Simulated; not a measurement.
# CaB2H8: checks on the settings of a gradient run

Method: DFT, PBE, plane-wave PAW, default files, scalar-relativistic, as far as a step names no other.

**1. The structure to begin with**

It takes space group P-4 (No. 81, tetragonal). Conventional cell: a = 6.993 Å, b = 6.993 Å, c = 4.350 Å, α = 90.00°, β = 90.00°, γ = 90.00°. Ca (site symmetry 2) is surrounded by 10 H at 2.29 to 2.49 Å. B (site symmetry 1) is surrounded by 4 H at 1.22 to 1.23 Å. H (site symmetry 1) has 1 B at 1.22 Å as nearest neighbours. H (site symmetry 1) is surrounded by 1 B at 1.23 Å.

As a file:

```xyz
22
Lattice="6.9926 0.0000 0.0000 0.0000 6.9926 0.0000 0.0000 0.0000 4.3505" Properties=species:S:1:pos:R:3 pbc="T T T"
Ca    3.4963    0.0000    1.0750
Ca    0.0000    3.4963    3.2755
B     1.3990    2.2018    1.0999
B     5.5937    4.7908    1.0999
B     2.2018    5.5937    3.2506
B     4.7908    1.3990    3.2506
H     2.6185    2.1147    1.0443
H     4.3742    4.8779    1.0443
H     2.1147    4.3742    3.3062
H     4.8779    2.6185    3.3062
H     0.9650    1.6664    2.1104
H     6.0276    5.3263    2.1104
H     1.6664    6.0276    2.2401
H     5.3263    0.9650    2.2401
H     1.1945    3.4152    1.1075
H     5.7981    3.5774    1.1075
H     3.4152    5.7981    3.2430
H     3.5774    1.1945    3.2430
H     0.8745    1.6617    0.1351
H     6.1181    5.3309    0.1351
H     1.6617    6.1181    4.2154
H     5.3309    0.8745    4.2154
```

The earlier run gave: gap on the mesh 5.13 eV, largest force 0.084 eV/Å, pressure -0.1 GPa.

Site by site (atoms counted from 1):

```tsv
site	atoms	first shell	V_zz (10²¹ V/m²)	η	C_Q (MHz)
Ca	1, 2	10 H at 2.29–2.49 Å	1.28	0.04	-1.27 (⁴³Ca)
B	3, 4, 5, 6	4 H at 1.22–1.23 Å	0.21	0.30	0.206 (¹¹B)
H7	7, 8, 9, 10	1 B at 1.22 Å, 1 Ca at 2.29 Å, angle 117°	1.85	0.11	0.128 (²H)
H11	11, 12, 13, 14	1 B at 1.22 Å; also 2 Ca at 2.37–3.20 Å	1.76	0.14	0.122 (²H)
H15	15, 16, 17, 18	1 B at 1.23 Å; also 2 Ca at 2.48–2.49 Å	1.67	0.15	0.116 (²H)
H19	19, 20, 21, 22	1 B at 1.22 Å; also 2 Ca at 2.37–3.24 Å	1.76	0.14	0.122 (²H)
```

Conventions: |V_zz| ≥ |V_yy| ≥ |V_xx|, η = (V_xx − V_yy)/V_zz, C_Q = eQV_zz/h. Nuclear quadrupole moments: year-2017 set (Pyykkö).

**2. Settings changed: kpoints.mp_grid.shift = [0.5, 0.5, 0.5], scf.convergence.dr2_threshold = 1e-09**

File input.yaml:

```yaml
crystal:
  lattice:
    - [6.992627, 0.0, 0.0]
    - [0.0, 6.992627, 0.0]
    - [0.0, 0.0, 4.350497]
  atoms:
    - { symbol: Ca, position: [0.5, 0.0, 0.247109] }
    - { symbol: Ca, position: [0.0, 0.5, 0.752891] }
    - { symbol: B, position: [0.200064, 0.314875, 0.252813] }
    - { symbol: B, position: [0.799936, 0.685125, 0.252813] }
    - { symbol: B, position: [0.314875, 0.799936, 0.747187] }
    - { symbol: B, position: [0.685125, 0.200064, 0.747187] }
    - { symbol: H, position: [0.374459, 0.302417, 0.240033] }
    - { symbol: H, position: [0.625541, 0.697583, 0.240033] }
    - { symbol: H, position: [0.302417, 0.625541, 0.759967] }
    - { symbol: H, position: [0.697583, 0.374459, 0.759967] }
    - { symbol: H, position: [0.138009, 0.238301, 0.485101] }
    - { symbol: H, position: [0.861991, 0.761699, 0.485101] }
    - { symbol: H, position: [0.238301, 0.861991, 0.514899] }
    - { symbol: H, position: [0.761699, 0.138009, 0.514899] }
    - { symbol: H, position: [0.170825, 0.488399, 0.254563] }
    - { symbol: H, position: [0.829175, 0.511601, 0.254563] }
    - { symbol: H, position: [0.488399, 0.829175, 0.745437] }
    - { symbol: H, position: [0.511601, 0.170825, 0.745437] }
    - { symbol: H, position: [0.125061, 0.237635, 0.031061] }
    - { symbol: H, position: [0.874939, 0.762365, 0.031061] }
    - { symbol: H, position: [0.237635, 0.874939, 0.968939] }
    - { symbol: H, position: [0.762365, 0.125061, 0.968939] }
kpoints:
  mp_grid: { grid: [4, 4, 7], shift: [0.5, 0.5, 0.5] }
scf:
  occupations: { method: fermi_dirac, width: 0.02 }
  convergence: { dr2_threshold: 1.0e-09 }
hamiltonian:
  xc: pbe
  pseudopotentials: { kind: paw }
output:
  forces: true
  stress: true
  populations: true
  efg:
    quadrupole_moments_barn: { Ca: -0.0408, B: 0.04059, H: 0.00285783 }
    contact_densities: true
  write_density: true
  write_potential: true
  elf: true
  volumetric_format: npy
```

Run with:

```sh
$ dft run input.yaml --threads 1 --pin off --max-ram 2560MiB --backend cpu --events-out ev --progress --plain --runs-dir out
```

Q: Estimate wall time and peak memory on 1 thread of Arm Neoverse V1, shared host.

About 22 s, with a peak of 0.45 GiB.
